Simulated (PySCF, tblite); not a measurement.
# C₂H₁₄BN₂OSi−, an ion with solvent molecules: infrared bands, interaction energy, NMR shifts, core binding energies and electronic excitations, part 2 of 4

tblite 0.8.0 and PySCF 2.14.0. Atoms count from 0, parts from 1. Earlier steps stand in the parts before.

### 5 Nuclear shieldings: PBE0/pcSseg-1

The job: settings as JSON, then the geometry in Å.

```
{"job": {"kind": "nmr", "xc": "PBE0", "basis": "pcSseg-1"}, "charge": -1, "multiplicity": 1, "parts": [{"atoms": "0-14", "charge": -1, "multiplicity": 1}, {"atoms": "15-20", "charge": 0, "multiplicity": 1}]}
C     -2.048989     0.262649     0.249822
N     -1.136216     1.338650    -0.061547
B     -0.006379     0.980714    -1.077417
N      0.843393    -0.222562    -0.555013
Si     1.787997    -0.234509     0.834592
H     -2.516910    -0.070557    -0.678953
H     -1.561246    -0.613156     0.712328
H     -2.839102     0.604423     0.932156
H     -0.695327     1.648304     0.799036
H     -0.512485     0.658164    -2.132180
H      0.713192     1.945249    -1.180159
H      0.425535    -1.104901    -0.809498
H      1.179943     0.098537     2.159922
H      2.933934     0.687386     0.718255
H      2.316407    -1.611506     1.025774
C     -2.789837     3.232860    -2.178344
O     -2.638648     3.366099    -0.801600
H     -3.214518     4.164411    -2.570555
H     -3.476944     2.410032    -2.434242
H     -1.832918     3.039790    -2.674536
H     -2.025466     2.591999    -0.498206
```

Method: GIAO PBE0/pcSseg-1 NMR shielding, non-relativistic, gas phase.

What it wrote:

```text
coarse grid: 16776 points
cycle   1  E = -583.0461866633  dE =  2.807e-01  |g| = 8.760e-01  |ddm| = 3.744e+00
cycle   2  E = -582.8464950423  dE =  1.997e-01  |g| = 1.318e+00  |ddm| = 2.761e+00
cycle   3  E = -583.2217537457  dE = -3.753e-01  |g| = 1.226e-01  |ddm| = 1.843e+00
cycle   4  E = -583.2244379338  dE = -2.684e-03  |g| = 6.121e-02  |ddm| = 1.525e-01
cycle   5  E = -583.2251764127  dE = -7.385e-04  |g| = 1.478e-02  |ddm| = 6.066e-02
cycle   6  E = -583.2252192819  dE = -4.287e-05  |g| = 4.160e-03  |ddm| = 1.578e-02
cycle   7  E = -583.2252230876  dE = -3.806e-06  |g| = 6.277e-04  |ddm| = 4.009e-03
final grid: 153952 points
cycle   8  E = -583.2697467040  dE = -4.719e-05  |g| = 1.242e-02  |ddm| = 2.849e-02
cycle   9  E = -583.2697111056  dE =  3.560e-05  |g| = 1.821e-02  |ddm| = 2.564e-02
cycle  10  E = -583.2697787912  dE = -6.769e-05  |g| = 1.377e-03  |ddm| = 1.575e-02
cycle  11  E = -583.2697792012  dE = -4.100e-07  |g| = 2.234e-04  |ddm| = 1.236e-03
cycle  12  E = -583.2697792118  dE = -1.058e-08  |g| = 6.890e-05  |ddm| = 2.393e-04
cycle  13  E = -583.2697792126  dE = -8.287e-10  |g| = 3.635e-05  |ddm| = 1.047e-04
cycle  14  E = -583.2697792129  dE = -2.780e-10  |g| = 6.082e-06  |ddm| = 3.552e-05
converged SCF energy = -583.2697792129

GIAO shielding tensors (ppm)
atom      isotropic    diamagn.    paramagn.     s11        s22        s33       span
  0 C      153.053     246.083     -93.030    134.069    142.334    182.756     48.687
  1 N      217.338     318.778    -101.441    193.835    213.576    244.602     50.767
  2 B      114.518     188.187     -73.668     99.566    118.191    125.799     26.233
  3 N      256.030     321.470     -65.440    235.594    254.932    277.564     41.970
  4 Si     428.967     880.349    -451.382    369.960    397.194    519.746    149.785
  5 H       29.945      31.626      -1.680     26.257     28.160     35.420      9.163
  6 H       28.836      32.443      -3.607     23.475     28.871     34.162     10.687
  7 H       29.403      29.927      -0.524     25.014     27.456     35.739     10.725
  8 H       32.250      35.107      -2.857     26.769     29.943     40.039     13.270
  9 H       29.257      32.822      -3.565     24.447     30.394     32.930      8.483
 10 H       29.035      32.038      -3.003     24.435     30.760     31.910      7.475
 11 H       31.818      34.975      -3.156     23.958     29.683     41.813     17.855
 12 H       26.775      30.831      -4.056     22.496     25.500     32.327      9.831
 13 H       27.248      30.262      -3.014     23.538     25.422     32.783      9.245
 14 H       27.182      30.255      -3.073     24.175     24.885     32.486      8.311
 15 C      133.902     240.796    -106.894    105.201    116.715    179.790     74.590
 16 O      330.180     398.934     -68.754    270.093    310.698    409.749    139.656
 17 H       28.520      26.554       1.966     24.543     26.530     34.488      9.946
 18 H       28.274      29.019      -0.744     24.289     26.339     34.194      9.905
 19 H       27.776      29.235      -1.460     23.798     27.147     32.382      8.584
 20 H       19.972      26.690      -6.718      3.728      7.308     48.880     45.152

== part 1 alone, relaxed ==
coarse grid: 12120 points
cycle   1  E = -467.5080006337  dE =  1.857e-01  |g| = 6.805e-01  |ddm| = 3.232e+00
cycle   2  E = -467.3274385869  dE =  1.806e-01  |g| = 1.110e+00  |ddm| = 2.950e+00
cycle   3  E = -467.6369069317  dE = -3.095e-01  |g| = 1.026e-01  |ddm| = 2.017e+00
cycle   4  E = -467.6388996387  dE = -1.993e-03  |g| = 5.023e-02  |ddm| = 1.353e-01
cycle   5  E = -467.6394221320  dE = -5.225e-04  |g| = 1.537e-02  |ddm| = 5.684e-02
cycle   6  E = -467.6394702492  dE = -4.812e-05  |g| = 3.744e-03  |ddm| = 1.581e-02
cycle   7  E = -467.6394732657  dE = -3.016e-06  |g| = 6.199e-04  |ddm| = 3.720e-03
final grid: 110048 points
cycle   8  E = -467.6620355980  dE = -3.057e-05  |g| = 7.975e-03  |ddm| = 2.393e-02
cycle   9  E = -467.6620215138  dE =  1.408e-05  |g| = 1.121e-02  |ddm| = 2.203e-02
cycle  10  E = -467.6620510556  dE = -2.954e-05  |g| = 1.023e-03  |ddm| = 1.293e-02
cycle  11  E = -467.6620512794  dE = -2.237e-07  |g| = 2.401e-04  |ddm| = 1.038e-03
cycle  12  E = -467.6620512908  dE = -1.147e-08  |g| = 8.233e-05  |ddm| = 2.523e-04
cycle  13  E = -467.6620512922  dE = -1.338e-09  |g| = 2.646e-05  |ddm| = 9.055e-05
cycle  14  E = -467.6620512923  dE = -1.413e-10  |g| = 5.201e-06  |ddm| = 2.752e-05
converged SCF energy = -467.6620512923

GIAO shielding tensors (ppm)
atom      isotropic    diamagn.    paramagn.     s11        s22        s33       span
  0 C      148.243     243.699     -95.456    130.574    132.460    181.694     51.120
  1 N      225.742     319.323     -93.581    198.278    207.294    271.655     73.377
  2 B      113.021     187.174     -74.153     97.664    116.149    125.250     27.585
  3 N      252.196     320.668     -68.472    226.905    254.999    274.682     47.777
  4 Si     430.344     879.589    -449.246    371.244    393.886    525.901    154.657
  5 H       29.763      30.064      -0.301     26.667     27.328     35.294      8.628
  6 H       28.492      31.082      -2.590     23.215     28.182     34.079     10.865
  7 H       29.090      28.964       0.125     24.384     27.201     35.684     11.300
  8 H       32.933      34.592      -1.659     25.699     32.037     41.062     15.363
  9 H       29.382      31.221      -1.839     25.135     29.684     33.326      8.192
 10 H       29.158      31.249      -2.091     24.985     30.012     32.477      7.492
 11 H       31.834      33.867      -2.033     24.239     29.922     41.340     17.101
 12 H       26.751      30.203      -3.451     22.546     25.128     32.580     10.034
 13 H       27.291      29.970      -2.679     23.621     25.713     32.539      8.918
 14 H       27.187      29.613      -2.425     24.151     25.106     32.306      8.154

== part 2 alone, relaxed ==
coarse grid: 4656 points
cycle   1  E = -115.4927376993  dE =  7.762e-02  |g| = 5.773e-01  |ddm| = 1.847e+00
cycle   2  E = -115.4434257000  dE =  4.931e-02  |g| = 7.915e-01  |ddm| = 8.377e-01
cycle   3  E = -115.5526895183  dE = -1.093e-01  |g| = 4.173e-02  |ddm| = 5.006e-01
cycle   4  E = -115.5529729898  dE = -2.835e-04  |g| = 1.661e-02  |ddm| = 3.014e-02
cycle   5  E = -115.5530346278  dE = -6.164e-05  |g| = 3.727e-03  |ddm| = 1.239e-02
cycle   6  E = -115.5530375959  dE = -2.968e-06  |g| = 2.016e-04  |ddm| = 2.294e-03
final grid: 43904 points
cycle   7  E = -115.5748124199  dE = -1.041e-05  |g| = 7.294e-03  |ddm| = 1.066e-02
cycle   8  E = -115.5748055840  dE =  6.836e-06  |g| = 9.590e-03  |ddm| = 8.323e-03
cycle   9  E = -115.5748225740  dE = -1.699e-05  |g| = 6.541e-04  |ddm| = 4.780e-03
cycle  10  E = -115.5748226593  dE = -8.530e-08  |g| = 6.938e-05  |ddm| = 4.590e-04
cycle  11  E = -115.5748226603  dE = -1.020e-09  |g| = 9.038e-06  |ddm| = 5.079e-05
cycle  12  E = -115.5748226603  dE = -1.617e-11  |g| = 1.420e-06  |ddm| = 8.230e-06
converged SCF energy = -115.5748226603

GIAO shielding tensors (ppm)
atom      isotropic    diamagn.    paramagn.     s11        s22        s33       span
  0 C      132.536     243.784    -111.249    103.458    111.763    182.385     78.927
  1 O      331.778     386.791     -55.013    284.653    310.411    400.270    115.617
  2 H       27.968      28.696      -0.728     24.815     25.918     33.170      8.355
  3 H       27.912      29.282      -1.370     23.984     26.110     33.641      9.658
  4 H       27.915      29.283      -1.368     23.996     26.111     33.637      9.641
  5 H       32.035      31.549       0.486     22.706     29.248     44.152     21.446
```

Wall time 76 s (1 thread of Arm Neoverse N1, shared host); peak memory 1 GiB.

The references, computed at this level on geometries of the same kind, shield at (ppm): $^{1}$H TMS 31.72, $^{13}$C TMS 186.9, $^{29}$Si TMS 349.2, $^{15}$N NH3 267.7, $^{17}$O H2O 336.1, $^{11}$B BF3·OEt2 100.1. Their shielding less the atom's gives the shift. The references are single molecules in the gas phase, so shifts against H2O, NH3, PH3, H3PO4 or CFCl3 are not on the usual liquid scales and can be off by tens of ppm.

```csv
atoms,environment,σ (ppm),δ (ppm)
C15,"carbon bonded to O, 3 H",133.9,53.0
C0,"carbon bonded to N, 3 H",153.1,33.9
H20,hydrogen on an oxygen bonded to C,19.97,11.75
H12,hydrogen on a silicon bonded to N,26.77,4.94
H14,hydrogen on a silicon bonded to N,27.18,4.54
H13,hydrogen on a silicon bonded to N,27.25,4.47
H19,hydrogen on a carbon bonded to O,27.78,3.94
H18,hydrogen on a carbon bonded to O,28.27,3.44
H17,hydrogen on a carbon bonded to O,28.52,3.20
H6,hydrogen on a carbon bonded to N,28.84,2.88
H10,hydrogen on a boron bonded to 2 N,29.04,2.68
H9,hydrogen on a boron bonded to 2 N,29.26,2.46
H7,hydrogen on a carbon bonded to N,29.40,2.31
H5,hydrogen on a carbon bonded to N,29.95,1.77
H11,"hydrogen on a nitrogen bonded to B, Si",31.82,-0.10
H8,"hydrogen on a nitrogen bonded to C, B",32.25,-0.53
N1,"nitrogen bonded to C, B, H",217.3,50.4
N3,"nitrogen bonded to B, Si, H",256.0,11.7
B2,"boron bonded to 2 N, 2 H",114.5,-14.5
Si4,"silicon bonded to N, 3 H",429.0,-79.8
O16,"oxygen bonded to C, H",330.2,5.9
```

The run also stored atomic charges by several schemes (e):

```csv
atoms,Mulliken,IAO,Hirshfeld,ESP fit
C0,-0.11,-0.29,-0.08,-0.22
N1,-0.64,-0.44,-0.17,0.29
B2,0.25,-0.15,-0.04,0.24
N3,-0.72,-0.76,-0.32,-0.82
Si4,0.57,0.73,0.28,0.55
C15,-0.02,-0.18,-0.07,0.12
O16,-0.57,-0.63,-0.31,-0.56
```

Mayer bond orders: C0–N1 1.01, N1–B2 0.77, B2–N3 0.78, N3–Si4 1.21, C15–O16 1.01.

What binding changes (parts relaxed alone, same level, their own basis):

```csv
atom,σ alone (ppm),σ in the cluster,shift on binding (ppm)
N1,225.74,217.34,+8.40
C0,148.24,153.05,-4.81
N3,252.20,256.03,-3.83
O16,331.78,330.18,+1.60
B2,113.02,114.52,-1.50
H20,32.04,19.97,+12.06
H8,32.93,32.25,+0.68
H17,27.97,28.52,-0.55
H18,27.91,28.27,-0.36
```

### 6 Core-electron binding energies: SCAN, X2C

Settings changed since step 5:

```diff
@@ -1,2 +1,2 @@
-{"job": {"kind": "nmr", "xc": "PBE0", "basis": "pcSseg-1"}, "charge": -1, "multiplicity": 1, "parts": [{"atoms": "0-14", "charge": -1, "multiplicity": 1}, {"atoms": "15-20", "charge": 0, "multiplicity": 1}]}
+{"job": {"kind": "xps", "holes": 3}, "charge": -1, "multiplicity": 1, "parts": [{"atoms": "0-14", "charge": -1, "multiplicity": 1}, {"atoms": "15-20", "charge": 0, "multiplicity": 1}]}
 C     -2.048989     0.262649     0.249822
```

Method: delta-SCF UKS SCAN, pcX-2 on the ionised atom, pcseg-1 elsewhere, spin-free X2C.

What it wrote:

```text
ground state, core basis on atom 1 (N), 203 functions
  cycle   1  E = -584.07380027  |g| = 9.43e-01
  cycle   2  E = -583.54187500  |g| = 1.75e+00
  cycle   3  E = -584.28337161  |g| = 2.05e-01
  cycle   4  E = -584.29227676  |g| = 1.01e-01
  cycle   5  E = -584.29438736  |g| = 3.00e-02
  cycle   6  E = -584.29456515  |g| = 9.30e-03
  cycle   7  E = -584.29458419  |g| = 1.61e-03
  cycle   8  E = -584.29458501  |g| = 6.84e-04
  cycle   9  E = -584.29458526  |g| = 2.43e-04
  E(ground) = -584.34179214 Eh
hole in N 1s of atom 1
  cycle   1  E = -568.90613525  |g| = 1.87e+00
  cycle   2  E = -568.02953250  |g| = 2.21e+00
  cycle   3  E = -569.53763591  |g| = 4.67e-01
  cycle   4  E = -569.58960737  |g| = 2.60e-01
  cycle   5  E = -569.61528310  |g| = 7.72e-02
  cycle   6  E = -569.61761152  |g| = 1.53e-02
  cycle   7  E = -569.61772108  |g| = 6.38e-03
  cycle   8  E = -569.61773796  |g| = 3.16e-03
  cycle   9  E = -569.61774286  |g| = 1.01e-03
  cycle  10  E = -569.61774318  |g| = 3.18e-04
  E(ion) = -569.66345309 Eh   <S^2> = 0.7654   hole on atom = 1.000   binding energy = 399.418 eV
ground state, core basis on atom 15 (C), 203 functions
  cycle   1  E = -584.28557946  |g| = 5.67e-02
  cycle   2  E = -584.28555184  |g| = 1.95e-02
  cycle   3  E = -584.28549526  |g| = 2.60e-02
  cycle   4  E = -584.28562955  |g| = 2.96e-03
  cycle   5  E = -584.28563147  |g| = 6.02e-04
  cycle   6  E = -584.28563167  |g| = 5.58e-05
  E(ground) = -584.33426453 Eh
hole in C 1s of atom 15
  cycle   1  E = -573.16183925  |g| = 1.50e+00
  cycle   2  E = -568.66010291  |g| = 2.92e+00
  cycle   3  E = -573.32886758  |g| = 8.77e-01
  cycle   4  E = -573.60049062  |g| = 5.02e-01
  cycle   5  E = -573.70488517  |g| = 1.21e-01
  cycle   6  E = -573.71044870  |g| = 3.60e-02
  cycle   7  E = -573.71097545  |g| = 1.65e-02
  cycle   8  E = -573.71110129  |g| = 5.65e-03
  cycle   9  E = -573.71112076  |g| = 2.38e-03
  cycle  10  E = -573.71112544  |g| = 1.68e-03
  cycle  11  E = -573.71112665  |g| = 8.63e-04
  cycle  12  E = -573.71112629  |g| = 2.99e-04
  E(ion) = -573.75898370 Eh   <S^2> = 0.7716   hole on atom = 1.000   binding energy = 287.768 eV
ground state, core basis on atom 16 (O), 203 functions
  cycle   1  E = -584.31471171  |g| = 9.25e-02
  cycle   2  E = -584.31463123  |g| = 2.91e-02
  cycle   3  E = -584.31446277  |g| = 4.27e-02
  cycle   4  E = -584.31478812  |g| = 3.83e-03
  cycle   5  E = -584.31479236  |g| = 3.41e-04
  E(ground) = -584.36147583 Eh
hole in O 1s of atom 16
  cycle   1  E = -563.91489428  |g| = 2.22e+00
  cycle   2  E = -561.00685744  |g| = 2.84e+00
  cycle   3  E = -564.04376737  |g| = 1.16e+00
  cycle   4  E = -564.66004754  |g| = 4.24e-01
  cycle   5  E = -564.71484544  |g| = 2.02e-01
  cycle   6  E = -564.73209395  |g| = 6.89e-02
  cycle   7  E = -564.73400244  |g| = 1.48e-02
  cycle   8  E = -564.73407347  |g| = 9.14e-03
  cycle   9  E = -564.73410965  |g| = 1.50e-03
  cycle  10  E = -564.73411190  |g| = 6.90e-04
  cycle  11  E = -564.73411282  |g| = 2.97e-04
  E(ion) = -564.78208663 Eh   <S^2> = 0.7631   hole on atom = 1.000   binding energy = 532.782 eV

== part 1 alone, relaxed ==
ground state, core basis on atom 1 (N), 155 functions
  cycle   1  E = -468.38306648  |g| = 7.85e-01
  cycle   2  E = -467.82049688  |g| = 1.66e+00
  cycle   3  E = -468.55125593  |g| = 1.49e-01
  cycle   4  E = -468.55588654  |g| = 8.45e-02
  cycle   5  E = -468.55749366  |g| = 3.25e-02
  cycle   6  E = -468.55771075  |g| = 9.36e-03
  cycle   7  E = -468.55773160  |g| = 2.29e-03
  cycle   8  E = -468.55773011  |g| = 6.63e-04
  cycle   9  E = -468.55773175  |g| = 1.30e-04
  E(ground) = -468.59721948 Eh
hole in N 1s of atom 1
  cycle   1  E = -453.20616356  |g| = 1.86e+00
  cycle   2  E = -452.47042644  |g| = 2.14e+00
  cycle   3  E = -453.85227406  |g| = 4.15e-01
  cycle   4  E = -453.89465482  |g| = 1.99e-01
  cycle   5  E = -453.91089187  |g| = 7.56e-02
  cycle   6  E = -453.91342365  |g| = 1.34e-02
  cycle   7  E = -453.91351477  |g| = 4.34e-03
  cycle   8  E = -453.91352501  |g| = 1.25e-03
  cycle   9  E = -453.91352534  |g| = 6.18e-04
  cycle  10  E = -453.91352590  |g| = 2.12e-04
  E(ion) = -453.95291187 Eh   <S^2> = 0.7657   hole on atom = 1.000   binding energy = 398.492 eV

== part 2 alone, relaxed ==
ground state, core basis on atom 0 (C), 79 functions
  cycle   1  E = -115.66678211  |g| = 5.78e-01
  cycle   2  E = -115.56278302  |g| = 9.33e-01
  cycle   3  E = -115.73022777  |g| = 7.15e-02
  cycle   4  E = -115.73102291  |g| = 3.48e-02
  cycle   5  E = -115.73129109  |g| = 5.59e-03
  cycle   6  E = -115.73129695  |g| = 5.17e-04
  cycle   7  E = -115.73129744  |g| = 1.17e-04
  E(ground) = -115.73437219 Eh
hole in C 1s of atom 0
  cycle   1  E = -104.45201845  |g| = 1.49e+00
  cycle   2  E = -103.86734008  |g| = 1.79e+00
  cycle   3  E = -104.92857143  |g| = 4.03e-01
  cycle   4  E = -104.96532610  |g| = 2.40e-01
  cycle   5  E = -104.98628396  |g| = 3.54e-02
  cycle   6  E = -104.98674139  |g| = 6.48e-03
  cycle   7  E = -104.98677460  |g| = 2.81e-03
  cycle   8  E = -104.98678344  |g| = 1.29e-03
  cycle   9  E = -104.98678620  |g| = 2.78e-04
  E(ion) = -104.98875618 Eh   <S^2> = 0.7714   hole on atom = 1.000   binding energy = 292.403 eV
ground state, core basis on atom 1 (O), 79 functions
  cycle   1  E = -115.76049729  |g| = 9.20e-02
  cycle   2  E = -115.76047997  |g| = 1.97e-02
  cycle   3  E = -115.76040622  |g| = 2.90e-02
  cycle   4  E = -115.76055168  |g| = 2.53e-03
  cycle   5  E = -115.76055324  |g| = 4.20e-04
  E(ground) = -115.76194182 Eh
hole in O 1s of atom 1
  cycle   1  E = -95.16407942  |g| = 2.21e+00
  cycle   2  E = -94.86237528  |g| = 2.11e+00
  cycle   3  E = -95.92242867  |g| = 3.50e-01
  cycle   4  E = -95.95146587  |g| = 5.28e-02
  cycle   5  E = -95.95229087  |g| = 2.71e-02
  cycle   6  E = -95.95262648  |g| = 5.92e-03
  cycle   7  E = -95.95264146  |g| = 1.26e-03
  cycle   8  E = -95.95264282  |g| = 3.37e-04
  E(ion) = -95.95490530 Eh   <S^2> = 0.7619   hole on atom = 1.000   binding energy = 538.977 eV
```

Wall time 1.9 min (1 thread of Arm Neoverse N1, shared host); peak memory 0.65 GiB.

The holes in one table. −ε is the ground-state orbital energy:

```csv
hole,stands for,environment,ΔSCF (eV),−ε (eV),⟨S²⟩
N1s on N1,N1,"nitrogen bonded to C, B, H",399.42,380.6,0.765
C1s on C15,C15,"carbon bonded to O, 3 H",287.77,270.3,0.772
O1s on O16,O16,"oxygen bonded to C, H",532.78,511.1,0.763
```

Against the parts alone, each relaxed by itself:

```csv
hole,alone (eV),in the cluster,change (eV)
N1s on N1,398.49,399.42,+0.93
C1s on C15,292.40,287.77,-4.64
O1s on O16,538.98,532.78,-6.19
```

(Continued in part 3 of 4.)
